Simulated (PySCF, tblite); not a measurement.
# C₈H₁₆B₂: geometry, infrared bands and NMR shifts

Aim: predict the infrared bands and NMR shifts of C₈H₁₆B₂ (`BC[C@@H]1[C@@H](B)[C@@H]1C1CCC1`).

Computed with tblite 0.8.0 and PySCF 2.14.0, with density-fitted response routines of our own, on a single molecule in the gas phase. Atoms count from 0, in the outputs and in this text.

### Step 1. The molecule as given

26 atoms, charge 0, multiplicity 1; geometry from: force field or distance geometry start.

Bonds of the start (Å): B0–C1 1.59, C1–C2 1.51, C2–C3 1.53, C3–B4 1.61, C3–C5 1.51, C5–C6 1.48, C6–C7 1.53, C7–C8 1.48, C8–C9 1.49, C5–C2 1.49, C9–C6 1.53, B0–H10 1.18, B0–H11 1.19, C1–H12 1.11, C1–H13 1.10, C2–H14 1.10, C3–H15 1.09, B4–H16 1.19, B4–H17 1.20, C5–H18 1.13, C6–H19 1.08, C7–H20 1.11, C7–H21 1.10, C8–H22 1.14, C8–H23 1.13, C9–H24 1.11, C9–H25 1.10.

### Step 2. Relaxing the molecule with GFN2-xTB

What the job is given:

```
{"job": {"kind": "relax", "xc": "GFN2-xTB", "basis": "xTB"}, "charge": 0, "multiplicity": 1}
B      2.883300     1.669100     0.013800
C      2.172600     0.379000    -0.581200
C      1.383600    -0.362000     0.466200
C      0.709900    -1.601200    -0.137100
B      0.846400    -2.942800     0.743100
C     -0.104300    -0.474800     0.443200
C     -0.992200     0.247300    -0.493800
C     -2.431900    -0.153300    -0.164200
C     -2.788400     1.195500     0.344500
C     -1.392900     1.623100     0.039700
H      2.897300     2.623500    -0.677800
H      3.884400     1.460400     0.626500
H      2.997800    -0.307300    -0.863900
H      1.622900     0.594800    -1.504300
H      1.866000    -0.511400     1.441200
H      0.657100    -1.690300    -1.225600
H      1.580000    -3.764800     0.296600
H     -0.078900    -3.232800     1.443100
H     -0.577000    -0.691000     1.446000
H     -0.793800     0.199300    -1.553100
H     -2.999300    -0.522400    -1.048100
H     -2.481800    -0.910100     0.637100
H     -3.073800     1.208900     1.444600
H     -3.611400     1.695300    -0.242100
H     -0.804400     1.931500     0.928300
H     -1.392200     2.359000    -0.779600
```

Started as:

```
OMP_NUM_THREADS=1 python probes_run.py task.json out
```

One launch serves the whole session: the jobs run in the order shown.

What it wrote:

```text
step      E/eV     max force
  0    -752.54309    2.902
  1    -753.00239    1.585
  2    -753.22126    1.042
  3    -753.40552    0.634
  4    -753.47288    0.461
  5    -753.50756    0.411
  6    -753.53331    0.257
  7    -753.54894    0.221
  8    -753.56011    0.216
  9    -753.57207    0.282
 10    -753.58599    0.303
 11    -753.59990    0.254
 12    -753.61154    0.234
 13    -753.62086    0.210
 14    -753.63014    0.217
 15    -753.64062    0.245
 16    -753.65127    0.227
 17    -753.66062    0.185
 18    -753.66821    0.186
 19    -753.67535    0.188
 20    -753.68460    0.252
 21    -753.69709    0.272
 22    -753.71133    0.344
 23    -753.72414    0.289
 24    -753.73563    0.270
 25    -753.74741    0.229
 26    -753.75766    0.243
 27    -753.76466    0.278
 28    -753.77407    0.200
 29    -753.78369    0.259
 30    -753.79239    0.201
 31    -753.79871    0.159
 32    -753.80356    0.139
 33    -753.80733    0.131
 34    -753.81180    0.139
 35    -753.81556    0.185
 36    -753.82001    0.137
 37    -753.82322    0.101
 38    -753.82630    0.091
 39    -753.82809    0.110
 40    -753.83037    0.096
 41    -753.83196    0.108
 42    -753.83339    0.103
 43    -753.83444    0.061
 44    -753.83530    0.057
 45    -753.83608    0.065
 46    -753.83696    0.074
 47    -753.83792    0.074
 48    -753.83880    0.055
 49    -753.83960    0.053
 50    -753.84050    0.058
 51    -753.84171    0.077
 52    -753.84303    0.072
 53    -753.84406    0.050
 54    -753.84477    0.046
 55    -753.84540    0.051
 56    -753.84610    0.067
 57    -753.84682    0.060
 58    -753.84750    0.050
 59    -753.84817    0.058
 60    -753.84882    0.047
 61    -753.84938    0.036
 62    -753.84977    0.038
 63    -753.85006    0.040
 64    -753.85035    0.040
 65    -753.85067    0.040
 66    -753.85107    0.044
 67    -753.85164    0.062
 68    -753.85245    0.081
 69    -753.85355    0.073
 70    -753.85463    0.061
 71    -753.85551    0.061
 72    -753.85613    0.063
 73    -753.85704    0.056
 74    -753.85803    0.061
 75    -753.85894    0.071
 76    -753.85969    0.061
 77    -753.86045    0.063
 78    -753.86109    0.101
 79    -753.86193    0.064
 80    -753.86276    0.062
 81    -753.86360    0.052
 82    -753.86404    0.048
 83    -753.86463    0.053
 84    -753.86519    0.056
 85    -753.86578    0.056
 86    -753.86617    0.037
 87    -753.86640    0.064
 88    -753.86668    0.034
 89    -753.86696    0.032
 90    -753.86724    0.033
 91    -753.86754    0.034
 92    -753.86786    0.041
 93    -753.86827    0.046
 94    -753.86883    0.052
 95    -753.86940    0.050
 96    -753.86986    0.040
 97    -753.87017    0.031
 98    -753.87042    0.030
 99    -753.87067    0.030
100    -753.87094    0.043
101    -753.87122    0.047
102    -753.87157    0.035
103    -753.87197    0.035
104    -753.87216    0.031
105    -753.87256    0.041
106    -753.87286    0.037
107    -753.87313    0.033
108    -753.87333    0.028
109    -753.87354    0.028
110    -753.87371    0.029
111    -753.87383    0.024
112    -753.87391    0.016
113    -753.87398    0.018
114    -753.87404    0.019
115    -753.87411    0.021
116    -753.87419    0.020
117    -753.87429    0.023
118    -753.87443    0.022
119    -753.87461    0.027
120    -753.87485    0.033
121    -753.87516    0.037
122    -753.87557    0.040
123    -753.87605    0.043
124    -753.87650    0.045
125    -753.87683    0.044
126    -753.87709    0.039
127    -753.87736    0.030
128    -753.87761    0.026
129    -753.87777    0.022
130    -753.87786    0.021
131    -753.87792    0.018
132    -753.87797    0.018
133    -753.87801    0.012
134    -753.87804    0.008
```

Step by step: (not every step is listed)

| step | energy from step 0 (eV) | largest force (eV/Å) |
| --- | --- | --- |
| 0 | 0.0000 | 2.9024 |
| 1 | -0.4593 | 1.5855 |
| 2 | -0.6782 | 1.0424 |
| 3 | -0.8624 | 0.6340 |
| 4 | -0.9298 | 0.4613 |
| 5 | -0.9645 | 0.4108 |
| 6 | -0.9902 | 0.2566 |
| 7 | -1.0059 | 0.2210 |
| 8 | -1.0170 | 0.2159 |
| 20 | -1.1415 | 0.2518 |
| 32 | -1.2605 | 0.1387 |
| 44 | -1.2922 | 0.0574 |
| 56 | -1.3030 | 0.0667 |
| 68 | -1.3094 | 0.0812 |
| 80 | -1.3197 | 0.0619 |
| 92 | -1.3248 | 0.0413 |
| 104 | -1.3291 | 0.0313 |
| 116 | -1.3311 | 0.0198 |
| 128 | -1.3345 | 0.0256 |
| 129 | -1.3347 | 0.0217 |
| 130 | -1.3348 | 0.0215 |
| 131 | -1.3348 | 0.0175 |
| 132 | -1.3349 | 0.0185 |
| 133 | -1.3349 | 0.0119 |
| 134 | -1.3350 | 0.0077 |

Close pairs (by a distance rule), those that changed most:

| bond | before (Å) | after (Å) | change (Å) |
| --- | --- | --- | --- |
| C3–B4 | 1.610 | 1.530 | -0.081 |
| C7–C8 | 1.485 | 1.536 | +0.051 |
| C8–H22 | 1.137 | 1.088 | -0.049 |
| C8–C9 | 1.491 | 1.536 | +0.045 |
| C5–H18 | 1.130 | 1.085 | -0.045 |
| C8–H23 | 1.127 | 1.088 | -0.039 |
| C3–C5 | 1.506 | 1.532 | +0.026 |
| C7–H20 | 1.113 | 1.088 | -0.025 |

The end geometry stands in the next job.

### Step 3. Harmonic vibrations with GFN2-xTB

What the job is given:

```
{"job": {"kind": "ir", "xc": "GFN2-xTB", "basis": "xTB"}, "charge": 0, "multiplicity": 1}
B      2.456288     1.791955    -0.229163
C      2.198268     0.298755    -0.639358
C      1.470887    -0.560438     0.369468
C      0.697903    -1.798587    -0.101487
B      0.794452    -3.113478     0.674213
C     -0.005666    -0.576840     0.498924
C     -0.908611     0.265955    -0.357336
C     -2.406579    -0.098167    -0.280516
C     -2.714421     1.276475     0.332882
C     -1.228229     1.654601     0.238262
H      2.949951     2.511061    -1.008357
H      2.181077     2.188898     0.834462
H      3.174482    -0.160317    -0.843306
H      1.682164     0.263630    -1.602768
H      2.026059    -0.685016     1.292334
H      0.602635    -1.842202    -1.182852
H      0.796906    -4.139634     0.110999
H      0.875840    -3.097205     1.843015
H     -0.394901    -0.714688     1.501895
H     -0.535754     0.312961    -1.380917
H     -2.873795    -0.272607    -1.247524
H     -2.622739    -0.944940     0.368038
H     -3.101306     1.235378     1.349036
H     -3.377319     1.898107    -0.265410
H     -0.747404     1.841428     1.195681
H     -1.011233     2.487529    -0.427096
```

What it wrote:

```text
mode    cm-1     km/mol
  1     -36.7      0.01
  2      33.6      0.05
  3      63.0      0.63
  4     114.0      0.06
  5     124.2      0.95
  6     162.7      2.71
  7     181.8      0.53
  8     208.5      1.52
  9     257.4      0.40
 10     337.5      0.17
 11     357.6      2.67
 12     376.2      1.44
 13     408.4      0.47
 14     492.4      2.76
 15     611.3      0.38
 16     755.4      1.05
 17     768.5     28.27
 18     775.9      2.40
 19     794.1      4.19
 20     813.6      0.74
 21     820.1     59.19
 22     856.0     19.44
 23     869.1    186.01
 24     901.0     85.83
 25     949.9      4.90
 26     970.8     34.65
 27     992.3      9.73
 28    1000.3      2.48
 29    1022.9      5.39
 30    1030.3      1.89
 31    1048.9      0.03
 32    1066.3     14.38
 33    1083.2      3.42
 34    1098.4     14.25
 35    1105.4      9.86
 36    1111.6      8.15
 37    1142.3      7.29
 38    1175.0      0.45
 39    1189.1      1.18
 40    1194.4     62.85
 41    1201.2      1.77
 42    1218.8    117.41
 43    1226.9      1.03
 44    1246.4      0.19
 45    1248.9     12.08
 46    1257.2     34.43
 47    1259.6     22.57
 48    1262.1      0.24
 49    1271.0      2.78
 50    1319.9     17.32
 51    1356.4     17.02
 52    1440.4     27.30
 53    1463.2     23.52
 54    1473.8      0.33
 55    1476.5      0.21
 56    1495.9      0.16
 57    2622.6    162.10
 58    2642.9    103.50
 59    2652.4    158.98
 60    2679.5    127.45
 61    2905.9     35.42
 62    2961.2      9.39
 63    2971.2     33.20
 64    2994.5      3.50
 65    3005.3      2.51
 66    3013.8     18.27
 67    3016.6     57.80
 68    3017.7     56.20
 69    3019.8     80.65
 70    3022.4     33.38
 71    3027.1     39.38
 72    3039.4    127.82
```

Which atoms move in the most intense modes:

| cm⁻¹ | km/mol | atoms |
| --- | --- | --- |
| 869 | 186.0 | H11 18 %, B0 15 %, H10 14 %, C5 11 % |
| 901 | 85.8 | C3 14 %, C2 12 %, C5 11 % |
| 1219 | 117.4 | H16 30 %, B4 25 %, H17 24 %, H15 14 % |
| 2623 | 162.1 | H17 68 %, H16 27 % |
| 2643 | 103.5 | H10 65 %, H11 30 % |
| 2652 | 159.0 | H16 65 %, H17 24 %, B4 11 % |
| 2680 | 127.5 | H11 62 %, H10 27 %, B0 11 % |
| 3039 | 127.8 | H14 55 %, H18 29 % |

### Step 4. Nuclear shieldings: PBE0/pcSseg-1

Settings changed since step 3:

```diff
@@ -1,2 +1,2 @@
-{"job": {"kind": "ir", "xc": "GFN2-xTB", "basis": "xTB"}, "charge": 0, "multiplicity": 1}
+{"job": {"kind": "nmr", "xc": "PBE0", "basis": "pcSseg-1"}, "charge": 0, "multiplicity": 1}
 B      2.456288     1.791955    -0.229163
```

Method: GIAO PBE0/pcSseg-1 NMR shielding, non-relativistic, gas phase.

What it wrote:

```text
coarse grid: 20784 points
cycle   1  E = -363.4564491416  dE =  1.159e+00  |g| = 4.453e-01  |ddm| = 4.478e+00
cycle   2  E = -363.4549301593  dE =  1.519e-03  |g| = 4.763e-01  |ddm| = 9.071e-01
cycle   3  E = -363.5146919087  dE = -5.976e-02  |g| = 5.762e-02  |ddm| = 5.007e-01
cycle   4  E = -363.5154048617  dE = -7.130e-04  |g| = 2.409e-02  |ddm| = 9.682e-02
cycle   5  E = -363.5155490152  dE = -1.442e-04  |g| = 8.330e-03  |ddm| = 3.353e-02
cycle   6  E = -363.5155651982  dE = -1.618e-05  |g| = 1.639e-03  |ddm| = 8.799e-03
cycle   7  E = -363.5155658674  dE = -6.692e-07  |g| = 3.196e-04  |ddm| = 1.979e-03
final grid: 198032 points
cycle   8  E = -363.5749427363  dE = -9.567e-05  |g| = 1.061e-02  |ddm| = 5.769e-02
cycle   9  E = -363.5749288529  dE =  1.388e-05  |g| = 1.303e-02  |ddm| = 2.391e-02
cycle  10  E = -363.5749734267  dE = -4.457e-05  |g| = 1.128e-03  |ddm| = 1.380e-02
cycle  11  E = -363.5749737624  dE = -3.357e-07  |g| = 3.301e-04  |ddm| = 1.692e-03
cycle  12  E = -363.5749737869  dE = -2.452e-08  |g| = 9.770e-05  |ddm| = 3.656e-04
cycle  13  E = -363.5749737892  dE = -2.370e-09  |g| = 1.785e-05  |ddm| = 1.115e-04
cycle  14  E = -363.5749737893  dE = -7.901e-11  |g| = 3.985e-06  |ddm| = 2.448e-05
converged SCF energy = -363.5749737893

GIAO shielding tensors (ppm)
atom      isotropic    diamagn.    paramagn.     s11        s22        s33       span
  0 B        7.946     192.110    -184.164    -71.199    -32.516    127.554    198.753
  1 C      148.697     249.423    -100.727    116.658    158.197    171.235     54.577
  2 C      151.736     255.023    -103.287    121.487    158.955    174.766     53.279
  3 C      147.127     257.532    -110.405     85.087    164.571    191.723    106.636
  4 B       17.740     193.639    -175.899    -61.419    -10.521    125.160    186.579
  5 C      141.648     248.227    -106.579    115.927    139.809    169.208     53.281
  6 C      152.490     243.602     -91.113    141.788    153.471    162.211     20.423
  7 C      160.235     249.996     -89.761    143.404    153.975    183.326     39.922
  8 C      170.984     253.650     -82.666    161.950    165.394    185.607     23.657
  9 C      161.151     249.515     -88.364    143.567    155.330    184.556     40.989
 10 H       23.695      29.520      -5.825     16.317     26.498     28.269     11.952
 11 H       23.622      30.458      -6.836     13.860     26.808     30.197     16.337
 12 H       29.606      28.463       1.142     23.885     28.258     36.674     12.789
 13 H       30.153      31.940      -1.787     24.475     30.284     35.701     11.226
 14 H       29.595      34.632      -5.037     23.588     27.434     37.764     14.176
 15 H       30.935      34.693      -3.758     25.807     30.223     36.774     10.966
 16 H       24.059      30.180      -6.121     17.452     27.086     27.639     10.187
 17 H       24.882      30.974      -6.092     16.409     27.946     30.292     13.883
 18 H       29.833      35.083      -5.250     23.589     29.567     36.343     12.754
 19 H       29.956      34.012      -4.056     25.007     32.046     32.816      7.809
 20 H       29.320      30.804      -1.483     25.658     27.268     35.035      9.377
 21 H       29.941      31.569      -1.628     26.329     29.137     34.357      8.029
 22 H       29.641      30.070      -0.429     26.255     26.833     35.835      9.581
 23 H       29.776      29.373       0.403     26.409     26.715     36.204      9.795
 24 H       29.840      32.540      -2.700     25.861     29.486     34.172      8.311
 25 H       29.682      31.675      -1.993     25.795     28.514     34.737      8.942
```

Wall time 2 min (1 thread of Arm Neoverse N1, shared host); peak memory 1.1 GiB.

Shifts follow as δ = σ(reference) − σ, with reference shieldings (ppm) from runs at the same level and on the same kind of geometry: ¹H TMS 31.72, ¹³C TMS 186.9, ¹¹B BF3·OEt2 100.1. The references are single molecules in the gas phase. Atoms listed in one row are averaged.

| atoms | environment | σ (ppm) | δ (ppm) | δ scaled to CDCl3 |
| --- | --- | --- | --- | --- |
| C5 | three-membered-ring carbon | 141.6 | 45.3 | 42.3 |
| C3 | three-membered-ring carbon | 147.1 | 39.8 | 36.9 |
| C1 | sp3 CH2 bonded to B | 148.7 | 38.2 | 35.4 |
| C2 | three-membered-ring carbon | 151.7 | 35.2 | 32.4 |
| C6 | sp3 CH in a ring | 152.5 | 34.4 | 31.7 |
| C7 | sp3 CH2 in a ring | 160.2 | 26.7 | 24.1 |
| C9 | sp3 CH2 in a ring | 161.2 | 25.8 | 23.2 |
| C8 | sp3 CH2 in a ring | 171.0 | 15.9 | 13.6 |
| H10, H11 | hydrogen on a boron bonded to C | 23.66 | 8.06 | – |
| H16, H17 | hydrogen on a boron bonded to C | 24.47 | 7.25 | – |
| H20 | hydrogen on an sp3 CH2 in a ring | 29.32 | 2.40 | 2.36 |
| H14 | hydrogen on a three-membered-ring carbon | 29.60 | 2.12 | 2.11 |
| H12 | hydrogen on an sp3 CH2 bonded to B | 29.61 | 2.11 | 2.10 |
| H22 | hydrogen on an sp3 CH2 in a ring | 29.64 | 2.08 | 2.06 |
| H25 | hydrogen on an sp3 CH2 in a ring | 29.68 | 2.04 | 2.02 |
| H23 | hydrogen on an sp3 CH2 in a ring | 29.78 | 1.94 | 1.94 |
| H18 | hydrogen on a three-membered-ring carbon | 29.83 | 1.88 | 1.88 |
| H24 | hydrogen on an sp3 CH2 in a ring | 29.84 | 1.88 | 1.88 |
| H21 | hydrogen on an sp3 CH2 in a ring | 29.94 | 1.78 | 1.78 |
| H19 | hydrogen on an sp3 CH in a ring | 29.96 | 1.76 | 1.77 |
| H13 | hydrogen on an sp3 CH2 bonded to B | 30.15 | 1.56 | 1.58 |
| H15 | hydrogen on a three-membered-ring carbon | 30.93 | 0.78 | 0.84 |
| B0 | boron bonded to C, 2 H | 7.9 | 92.1 | – |
| B4 | boron bonded to C, 2 H | 17.7 | 82.3 | – |

The scaled column applies a straight-line fit of computed shieldings to shifts measured in CDCl3 (root-mean-square error 0.16 ppm for H, 1.9 ppm for C).

The run also stored atomic charges by several schemes (e):

| atoms | Mulliken | IAO | Hirshfeld | ESP fit |
| --- | --- | --- | --- | --- |
| B0 | 0.20 | 0.08 | 0.17 | 0.41 |
| C1 | -0.36 | -0.41 | -0.13 | -0.32 |
| C2 | -0.18 | -0.09 | -0.02 | 0.08 |
| C3 | -0.34 | -0.28 | -0.12 | -0.29 |
| B4 | 0.23 | 0.02 | 0.13 | 0.34 |
| C5 | -0.11 | -0.10 | -0.03 | -0.55 |
| C6 | -0.32 | -0.11 | -0.02 | 0.59 |
| C7 | -0.12 | -0.27 | -0.07 | -0.30 |
| C8 | -0.21 | -0.27 | -0.07 | -0.06 |
| C9 | -0.15 | -0.27 | -0.07 | -0.25 |

Mayer bond orders: B0–C1 1.00, C1–C2 1.03, C2–C3 0.86, C3–B4 1.06, C3–C5 0.85, C5–C6 0.97, C6–C7 1.02, C7–C8 1.05, C8–C9 1.06, C5–C2 0.97, C9–C6 1.01.

Ring of atoms C2, C3, C5: NICS(0) -41.4, NICS(1) -7.3, NICS(1)zz -20.7 ppm (means of both faces).

The two faces differ (NICS(1)zz -23.3 and -18.1 ppm).

In rings of three or four atoms NICS is ruled by the nearby σ bonds, so it says little on aromaticity.

Ring of atoms C6, C7, C8, C9: NICS(0) 1.7, NICS(1) 0.6, NICS(1)zz 5.5 ppm (means of both faces).

### Step 5. Outcome

```
                                                              quantity                                                                                   value
                             strongest single infrared mode (GFN2-xTB)                                                                    869 cm⁻¹, 186 km/mol
                                          zero-point energy (GFN2-xTB)                                                                          137.3 kcal/mol
                                ¹³C shifts against TMS (PBE0/pcSseg-1)                                      45.3, 39.8, 38.2, 35.2, 34.4, 26.7, 25.8, 15.9 ppm
¹H shifts against TMS (PBE0/pcSseg-1, means over atoms taken as alike)  8.06, 7.25, 2.40, 2.12, 2.11, 2.08, 2.04, 1.94, 1.88, 1.88, 1.78, 1.76, 1.56, 0.78 ppm
                           ¹¹B shifts against BF3·OEt2 (PBE0/pcSseg-1)                                                                          92.1, 82.3 ppm
```

What this shows: Over 134 steps the energy fell by 1.335 eV; of the close pairs, C3–B4 changed most, 1.610 to 1.530 Å. The lowest mode is imaginary (37i cm⁻¹), so the xTB geometry is not a minimum. The strongest single mode, at 869 cm⁻¹, has its largest shares on H11, B0, H10 and C5 (the list is cut at 4 atoms). GFN2-xTB is a fitted tight-binding method: band positions and strengths are rough. Its intensities can rank the bands wrongly. At PBE0/pcSseg-1: The largest span, 199 ppm, is at B0, where the paramagnetic term is -184 ppm.
